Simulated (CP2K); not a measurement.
# GFN2-xTB run of SiH3O2F (SMILES O[SiH](O)F)

What is the vertical electron affinity of SiH3O2F at GFN2-xTB? 

Program for the calculation: CP2K 2026.2.

3 further runs of the same task are left out: 1 that didn't finish, 2 set aside as unsound or not needed.

## 1. The system as given

The species is SiH3O2F (7 atoms), meant as a singlet with charge 0. SMILES: `O[SiH](O)F`. Geometry: relaxed at GFN2-xTB. This is one conformer, not always the lowest.

Bond lengths: O1–Si2 1.617 Å, Si2–O3 1.603 Å, Si2–F4 1.613 Å, O1–H5 0.952 Å, Si2–H6 1.438 Å, O3–H7 0.954 Å. Angles: O1–Si2–O3 109.4°, O1–Si2–F4 106.1°, O3–Si2–F4 110.4°, O1–Si2–H6 116.7°, O3–Si2–H6 106.7°, F4–Si2–H6 107.6°, Si2–O1–H5 121.2°, Si2–O3–H7 122.1°.

## 2. The energy at GFN2-xTB

File molecule.xyz:

```xyz
7

O     -0.197480     0.523170    -1.237970
Si    -0.174810    -0.299870     0.153800
O      1.309580    -0.280980     0.758090
F     -1.193970     0.465020     1.143270
H     -1.018930     0.769160    -1.652560
H     -0.578180    -1.679360     0.094580
H      1.853780     0.502870     0.740790
```

File job.inp:

```
&GLOBAL
   PROJECT job
   RUN_TYPE ENERGY
   PRINT_LEVEL MEDIUM
&END

&FORCE_EVAL
   METHOD Quickstep
   &DFT
      ! Quickstep
      &QS
         METHOD XTB
         EPS_DEFAULT 1.0E-10
         &XTB
            GFN_TYPE TBLITE
            &TBLITE
               METHOD GFN2
            &END
            CHECK_ATOMIC_CHARGES F
         &END
      &END
      &POISSON
         PERIODIC NONE
         POISSON_SOLVER ANALYTIC
      &END
      ! self-consistent field
      &SCF
         SCF_GUESS ATOMIC
         EPS_SCF 1.0E-07
         MAX_SCF 150
         ADDED_MOS 2
         &DIAGONALIZATION
            ALGORITHM STANDARD
         &END
         &MIXING
            METHOD DIRECT_P_MIXING
            ALPHA 0.4
         &END
         &SMEAR ON
            METHOD FERMI_DIRAC
            ELECTRONIC_TEMPERATURE [K] 300
         &END
      &END
      &PRINT
         &MOMENTS
            PERIODIC F
            REFERENCE COM
            MAX_MOMENT 1
         &END
         &MO ON
            ENERGIES T
            OCCUPATION_NUMBERS T
            NDIGITS 6
            &EACH
               QS_SCF 0
            &END
            ADD_LAST NUMERIC
         &END
         &HIRSHFELD OFF
         &END
      &END
   &END
   &SUBSYS
      &CELL
         ABC 19 18.4 18.8
         PERIODIC NONE
      &END
      &TOPOLOGY
         COORD_FILE_NAME molecule.xyz
         COORD_FILE_FORMAT XYZ
         &CENTER_COORDINATES
         &END
      &END
   &END
&END
```

Command:

```bash
$ OMP_NUM_THREADS=1 cp2k.psmp job.inp > job.out
```

The log of the run:

```text
CP2K| version string:                                       CP2K version 2026.2
[...]
 GLOBAL| Method name                                                        CP2K
[...]
 GLOBAL| Run type                                                         ENERGY
[...]
                             - Atoms:                                          7
[...]
                             - Spherical basis functions:                     24
[...]
 Number of electrons:                                                         26
[...]
  *** SCF run converged in    18 steps ***
[...]
  Fermi energy:                                                -0.16204655696796
[...]
 TB_DIPOLE| Moment [Debye]          0.19078956       0.19062332      -1.41552962
 TB_DIPOLE| Derivative [a.u.]       0.00000000       0.00000000       0.00000000
[...]
 ENERGY| Total FORCE_EVAL ( QS ) energy [hartree]            -16.290192031717925
[...]
```

Run time: 0.97 s. Hardware: 1 thread of Intel Xeon Platinum 8375C at 2.90GHz (Ice Lake), shared host; peak memory 0.19 GiB.

## 3. The doublet anion at the same level

molecule.xyz is that of step 2.

File calc.inp:

```
&force_eval
  method QS
  &dft
    charge -1
    multiplicity 2
    spin_polarized T
    # Quickstep
    &qs
      method XTB
      eps_default 1.0E-10
      &xtb
        gfn_type TBLITE
        &tblite
          method GFN2
        &end tblite
        check_atomic_charges F
      &end xtb
    &end qs
    &poisson
      periodic NONE
      poisson_solver ANALYTIC
    &end poisson
    &scf
      scf_guess ATOMIC
      eps_scf 1.0E-07
      max_scf 150
      added_mos 2
      &diagonalization
        algorithm STANDARD
      &end diagonalization
      &mixing
        method DIRECT_P_MIXING
        alpha 0.4
      &end mixing
    &end scf
    # extra output
    &print
      &moments
        periodic F
        reference COM
        max_moment 1
      &end moments
      &mo ON
        energies T
        occupation_numbers T
        ndigits 6
        &each
          qs_scf 0
        &end each
        add_last NUMERIC
      &end mo
      &hirshfeld OFF
      &end hirshfeld
    &end print
  &end dft
  &subsys
    # vacuum box
    &cell
      abc [angstrom] 19 18.4 18.8
      periodic NONE
    &end cell
    &topology
      coord_file_name molecule.xyz
      coord_file_format XYZ
      &center_coordinates
      &end center_coordinates
    &end topology
  &end subsys
&end force_eval
&global
  project_name calc
  run_type ENERGY
  print_level MEDIUM
&end global
```

Command:

```bash
$ OMP_NUM_THREADS=1 cp2k.psmp -i calc.inp -o calc.out
```

The log of the run:

```text
CP2K| version string:                                       CP2K version 2026.2
[...]
 GLOBAL| Method name                                                        CP2K
[...]
 GLOBAL| Run type                                                         ENERGY
[...]
                             - Atoms:                                          7
[...]
                             - Spherical basis functions:                     24
[...]
 Number of electrons:                                                         14
[...]
  *** SCF run converged in    55 steps ***
[...]
  Fermi energy:                                                 0.14356079497640
[...]
 TB_DIPOLE| Moment [Debye]         -0.22062361       0.89121550      -0.38725820
 TB_DIPOLE| Derivative [a.u.]       0.00000000       0.00000000       0.00000000
[...]
 ENERGY| Total FORCE_EVAL ( QS ) energy [hartree]            -16.287107069005980
[...]
```

Wall time 1.1 s (1 thread of Intel Xeon Platinum 8375C at 2.90GHz (Ice Lake), shared host); peak memory 0.18 GiB.

## 4. Outcome

Level: GFN2-xTB.

```
                                                  quantity         value
                             singlet SiH3O2F: total energy  -16.29019 Eh
singlet SiH3O2F: dipole moment (from atomic charges alone)        1.44 D
                              singlet SiH3O2F: HOMO energy     -12.20 eV
                              singlet SiH3O2F: LUMO energy      -3.51 eV
                            singlet SiH3O2F: HOMO–LUMO gap       8.68 eV
                               doublet anion: total energy  -16.28711 Eh
         doublet anion: HOMO energy (highest over α and β)       3.62 eV
          doublet anion: LUMO energy (lowest over α and β)       4.21 eV
         vertical electron affinity (to the doublet anion)     -0.084 eV
```

In words: The anion lies 0.08 eV (1.9 kcal/mol) above the neutral: the electron isn't bound at this level. The dipole (singlet SiH3O2F) comes from point charges on the atoms alone, without atomic dipoles, so it is partial. The HOMO (doublet anion) lies at positive energy, 3.62 eV: the electron is unbound at this level or held by a compact basis; values depend on the basis.
